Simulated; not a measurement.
Below is the output of a Python script on the Python package of the program (0.2.0) that makes a geometry optimisation of CH8B2N2Si, SMILES B[Si]1(N)BCN1. Write a script that gives it. Settings: CAM-B3LYP, def2-SVP basis, multiplicity 1.

```yaml
atoms:
  - { symbol: B, position_ang: [0.1049, -2.2067, 0.4115] }
  - { symbol: Si, position_ang: [0.1928, -0.2315, 0.3239] }
  - { symbol: N, position_ang: [1.1682, 0.5116, 1.5945] }
  - { symbol: B, position_ang: [-1.3524, 0.7400, -0.0354] }
  - { symbol: C, position_ang: [-0.6652, 1.0464, -1.4487] }
  - { symbol: N, position_ang: [0.6219, 0.3879, -1.2790] }
  - { symbol: H, position_ang: [0.2655, -2.7977, -0.5731] }
  - { symbol: H, position_ang: [-0.3476, -2.6619, 1.3579] }
  - { symbol: H, position_ang: [0.7833, 0.2438, 2.5631] }
  - { symbol: H, position_ang: [2.1419, 0.0566, 1.5789] }
  - { symbol: H, position_ang: [-2.4685, 0.9678, 0.5114] }
  - { symbol: H, position_ang: [-1.2101, 0.6301, -2.2697] }
  - { symbol: H, position_ang: [-0.5880, 2.1777, -1.5818] }
  - { symbol: H, position_ang: [1.3403, 1.1068, -1.1246] }
```

```console
$ python ch8b2n2si_opt.py
step   1  E = -13365.255064 eV  max force 3.5731 eV/A
step   2  E = -13365.847641 eV  max force 1.3746 eV/A
step   3  E = -13366.070469 eV  max force 0.6179 eV/A
step   4  E = -13366.136863 eV  max force 0.4826 eV/A
step   5  E = -13366.216809 eV  max force 0.3802 eV/A
step   6  E = -13366.272142 eV  max force 0.3723 eV/A
step   7  E = -13366.283284 eV  max force 0.4712 eV/A
step   8  E = -13366.317751 eV  max force 0.6934 eV/A
step   9  E = -13366.357307 eV  max force 0.2344 eV/A
step  10  E = -13366.359784 eV  max force 1.0722 eV/A
step  11  E = -13366.429091 eV  max force 0.2752 eV/A
step  12  E = -13366.471766 eV  max force 0.3135 eV/A
step  13  E = -13366.477652 eV  max force 0.5788 eV/A
step  14  E = -13366.476891 eV  max force 0.7452 eV/A
step  15  E = -13366.509559 eV  max force 0.2536 eV/A
step  16  E = -13366.522950 eV  max force 0.1417 eV/A
step  17  E = -13366.535452 eV  max force 0.0735 eV/A
step  18  E = -13366.541138 eV  max force 0.2116 eV/A
step  19  E = -13366.545039 eV  max force 0.2425 eV/A
step  20  E = -13366.541291 eV  max force 0.3867 eV/A
step  21  E = -13366.546945 eV  max force 0.1809 eV/A
step  22  E = -13366.549910 eV  max force 0.1021 eV/A
step  23  E = -13366.551010 eV  max force 0.0652 eV/A
step  24  E = -13366.550962 eV  max force 0.0817 eV/A
step  25  E = -13366.551897 eV  max force 0.0272 eV/A
step  26  E = -13366.552634 eV  max force 0.0255 eV/A
step  27  E = -13366.552932 eV  max force 0.0409 eV/A
step  28  E = -13366.553083 eV  max force 0.0371 eV/A
step  29  E = -13366.553069 eV  max force 0.0402 eV/A
step  30  E = -13366.553243 eV  max force 0.0155 eV/A
step  31  E = -13366.553317 eV  max force 0.0099 eV/A
E = -13366.553464 eV = -491.2117796 Ha
converged: True  doubts: none
bond        before    after (A)
B0-Si1       1.9791   1.9991
B0-H6        1.1595   1.2102
B0-H7        1.1435   1.2071
Si1-N2       1.7658   1.7272
Si1-B3       1.8603   2.0323
Si1-N5       1.7712   1.7664
N2-H8        1.0761   1.0137
N2-H9        1.0749   1.0141
B3-C4        1.6011   1.5832
B3-H10       1.2636   1.2033
C4-N5        1.4557   1.4666
C4-H11       1.0697   1.1108
C4-H12       1.1417   1.1126
N5-H13       1.0280   1.0137
```

One script that gives this output:

`ch8b2n2si_opt.py`
```python
# -*- coding: utf-8 -*-
"""Geometry optimisation of CH8B2N2Si."""

import dft as az
import numpy as np

molecule = (
    az.Crystal.molecule()
    .atom("B", [0.1049, -2.2067, 0.4115])
    .atom("Si", [0.1928, -0.2315, 0.3239])
    .atom("N", [1.1682, 0.5116, 1.5945])
    .atom("B", [-1.3524, 0.74, -0.0354])
    .atom("C", [-0.6652, 1.0464, -1.4487])
    .atom("N", [0.6219, 0.3879, -1.279])
    .atom("H", [0.2655, -2.7977, -0.5731])
    .atom("H", [-0.3476, -2.6619, 1.3579])
    .atom("H", [0.7833, 0.2438, 2.5631])
    .atom("H", [2.1419, 0.0566, 1.5789])
    .atom("H", [-2.4685, 0.9678, 0.5114])
    .atom("H", [-1.2101, 0.6301, -2.2697])
    .atom("H", [-0.588, 2.1777, -1.5818])
    .atom("H", [1.3403, 1.1068, -1.1246])
)

base = (
    molecule.calculation()
    .basis(gaussian="def2-SVP")
    .functional("cam_b3lyp")
)
symbols = [site.symbol for site in molecule.cartesian_sites]
start = np.array([site.position_ang for site in molecule.cartesian_sites], dtype=float)
def progress(event):
    if event["event"] == "relax_step":
        row = event["data"]
        print(f"step {row['step']:3d}  E = {row['lagrangian_ev']:.6f} eV  max force {row['allowed_force_max_ev_ang']:.4f} eV/A")


r = base.relax(force_tolerance=0.01, max_steps=100).session().plan().execute(on_event=progress).report
end = np.array(r["positions_ang"])

print(f"E = {r['free_energy_ev']:.6f} eV = {r['free_energy_ev'] / 27.211386246:.7f} Ha")
print("converged:", r["converged"], " doubts:", r["published_state_doubts"] or "none")

print("bond        before    after (A)")
for i, j in [(0, 1), (0, 6), (0, 7), (1, 2), (1, 3), (1, 5), (2, 8), (2, 9), (3, 4), (3, 10), (4, 5), (4, 11), (4, 12), (5, 13)]:
    d0, d1 = (np.linalg.norm(xyz[i] - xyz[j]) for xyz in (start, end))
    print(f"{symbols[i]}{i}-{symbols[j]}{j}".ljust(10), f"{d0:8.4f} {d1:8.4f}")
```

Notes:
- Total energies depend on the basis set; only differences at equal settings carry meaning.
- The end point is the stationary point reached from this start; no frequency run checks that it is a minimum, and the basis set is modest.
- It ran for 4.7 min on 1 thread of Arm Neoverse V2, on a shared host, peak memory 0.47 GiB.

(A comment or docstring line of the script was reworded after the run, the code is as it ran; lines on the test bed's own set-up are left out of the output.)
